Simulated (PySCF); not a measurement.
# H2Se (hydrogen selenide): levels of theory compared

We compute a comparison of 3 runs (M06-2X/SBKJC, PBE/SBKJC, UMP2/SBKJC) of H2Se (hydrogen selenide). Input form: a Python script.

Program for the calculation: PySCF 2.14.0.

## (1) The system as given

H2Se has 3 atoms, charge 0, and is taken as a singlet. As SMILES, `[SeH2]`. The Se1–H3 distance was set to 2.640 Å, away from the relaxed value. At this shape a bond of the SMILES string is far longer than usual.

Bond lengths: Se1–H2 1.467 Å.

## (2) A single-point energy at M06-2X/SBKJC (core potential) (run 1)

job.py

```python
from pyscf import gto, dft

mol = gto.M(
    atom='''
Se   1.494075   0.159299   0.843599
H    0.978845   1.525879   0.707289
H   -0.606090  -0.817190  -0.424060
''',
    max_memory=1860,
    basis='sbkjc',
    ecp={'Se': 'sbkjc'},
    verbose=3,
)

mf = dft.RKS(mol, xc='m06-2x')
mf.grids.level = 5
mf.conv_tol = 1e-10
mf.kernel()
if not mf.converged:
    mf = mf.newton().run(mf.mo_coeff, mf.mo_occ)

e_tot = mf.e_tot
print('E(%s) = %.9f' % ('M06-2X', e_tot))
```

On the command line:

```console
$ OMP_NUM_THREADS=1 python job.py
```

Output:

```text
converged SCF energy = -10.346354448644
E(M06-2X) = -10.346354449
```

It took 1.3 s on 1 thread of Arm Neoverse V2, shared host; peak memory 0.16 GiB.

## (3) The energy at PBE/SBKJC (core potential) (run 2)

job.py

```python
from pyscf import gto, dft

mol = gto.M(
    atom='''
Se       1.494075       0.159299       0.843599
H        0.978845       1.525879       0.707289
H       -0.606090      -0.817190      -0.424060
''',
    charge=0,
    basis='sbkjc',
    max_memory=1860,
    ecp={'Se': 'sbkjc'},
    verbose=3,
)

myscf = dft.RKS(mol)
myscf.xc = 'pbe'
myscf.conv_tol = 1e-10
myscf.grids.level = 5
myscf.kernel()
if not myscf.converged:
    myscf = myscf.newton().run(myscf.mo_coeff, myscf.mo_occ)

energy = myscf.e_tot
print('Final energy', energy)
```

On the command line:

```console
$ OMP_NUM_THREADS=1 python job.py
```

Output:

```text
converged SCF energy = -10.4133070916415
Final energy -10.413307091641503
```

Run time: 1.1 s. Hardware: 1 thread of Arm Neoverse V2, shared host; peak memory 0.15 GiB.

## (4) The energy at UMP2/SBKJC (core potential) (run 3)

input.py

```python
from pyscf import gto, scf, mp

mol = gto.Mole()
mol.atom = '''
Se   1.494075   0.159299   0.843599
H    0.978845   1.525879   0.707289
H   -0.606090  -0.817190  -0.424060
'''
mol.max_memory = 1860
mol.verbose = 4
mol.basis = 'sbkjc'
mol.charge = 0
mol.ecp = {'Se': 'sbkjc'}
mol.build()

mf = scf.UHF(mol)
mf.conv_tol = 1e-10
mf.kernel()
if not mf.converged:
    mf = mf.newton().run(mf.mo_coeff, mf.mo_occ)
for _ in range(3):
    mo, _, stable, _ = mf.stability(return_status=True)
    if stable:
        break
    mf.kernel(mf.make_rdm1(mo, mf.mo_occ))

pt = mp.MP2(mf).run()
e_tot = pt.e_tot
print('E(%s) = %.9f' % ('MP2', e_tot))
```

On the command line:

```console
$ OMP_NUM_THREADS=1 python input.py
```

Output:

```text
PySCF version 2.14.0

[INPUT] num. atoms = 3
[INPUT] num. electrons = 8
[INPUT] charge = 0
[INPUT] spin (= nelec alpha-beta = 2S) = 0
[INPUT] symmetry False subgroup None
[INPUT] Mole.unit = angstrom
[INPUT] Symbol           X                Y                Z      unit          X                Y                Z       unit  Magmom
[INPUT]  1 Se     1.494075000000   0.159299000000   0.843599000000 AA    2.823392559560   0.301031481917   1.594171068957 Bohr   0.0
[INPUT]  2 H      0.978845000000   1.525879000000   0.707289000000 AA    1.849748968400   2.883493409225   1.336582500917 Bohr   0.0
[INPUT]  3 H     -0.606090000000  -0.817190000000  -0.424060000000 AA   -1.145344106838  -1.544265291733  -0.801357260383 Bohr   0.0

[... 76 lines left out ...]
converged SCF energy = -10.1258295177368  <S^2> = 7.361578e-11  2S+1 = 1
[... 80 lines left out ...]
converged SCF energy = -10.1929318918566  <S^2> = 0.89255702  2S+1 = 2.1378092
[... 3 lines left out ...]
******** <class 'pyscf.mp.ump2.UMP2'> ********
nocc = (np.int64(4), np.int64(4)), nmo = (12, 12)
E(UMP2) = -10.2209786071443  E_corr = -0.0280467152876715
E(SCS-UMP2) = -10.2240922474749  E_corr = -0.0311603556182807
E_corr(same-spin) = -0.00287965699260592
E_corr(oppo-spin) = -0.0251670582950656
E(MP2) = -10.220978607
```

It took 0.6 s on 1 thread of Arm Neoverse V2, shared host; peak memory 0.12 GiB.

## (5) All runs side by side

```
run                          level  integration grid  frozen core orbitals  energy (Eh)  dipole moment (D) of the reference  HOMO energy (eV)  LUMO energy (eV)  wall time
  1  M06-2X/SBKJC (core potential)                 5                     –   -10.346354                                1.46             -8.15             -3.63      1.3 s
  2     PBE/SBKJC (core potential)                 5                     –   -10.413307                                1.39             -5.89             -5.22      1.1 s
  3    UMP2/SBKJC (core potential)                 –                     0   -10.220979                                1.24             -9.43             -0.03      0.6 s
```

## (6) Results

| quantity | value |
| --- | --- |
| run 3: total energy | -10.22098 Eh |
| run 3: dipole moment (Hartree–Fock density) | 1.24 D |
| run 3: HOMO energy (Hartree–Fock orbitals) | -9.43 eV |
| run 3: LUMO energy (Hartree–Fock orbitals) | -0.03 eV |
| run 3: HOMO–LUMO gap (Hartree–Fock orbitals) | 9.40 eV |
| run 3: correlation energy | -28.0 mEh |
| run 3: ⟨S²⟩ of the reference determinant | 0.893 |

What this shows: Totals of different functionals can't be ranked against each other. In runs 1, 2 a closed-shell determinant meets a far-stretched bond, which it describes badly. Spin contamination of the reference: run 3 ⟨S²⟩ = 0.89. Where it is this large, the reference is a mixture of spin states, and values that rest on it are in doubt. All runs together took 3 s, the longest 1.3 s.
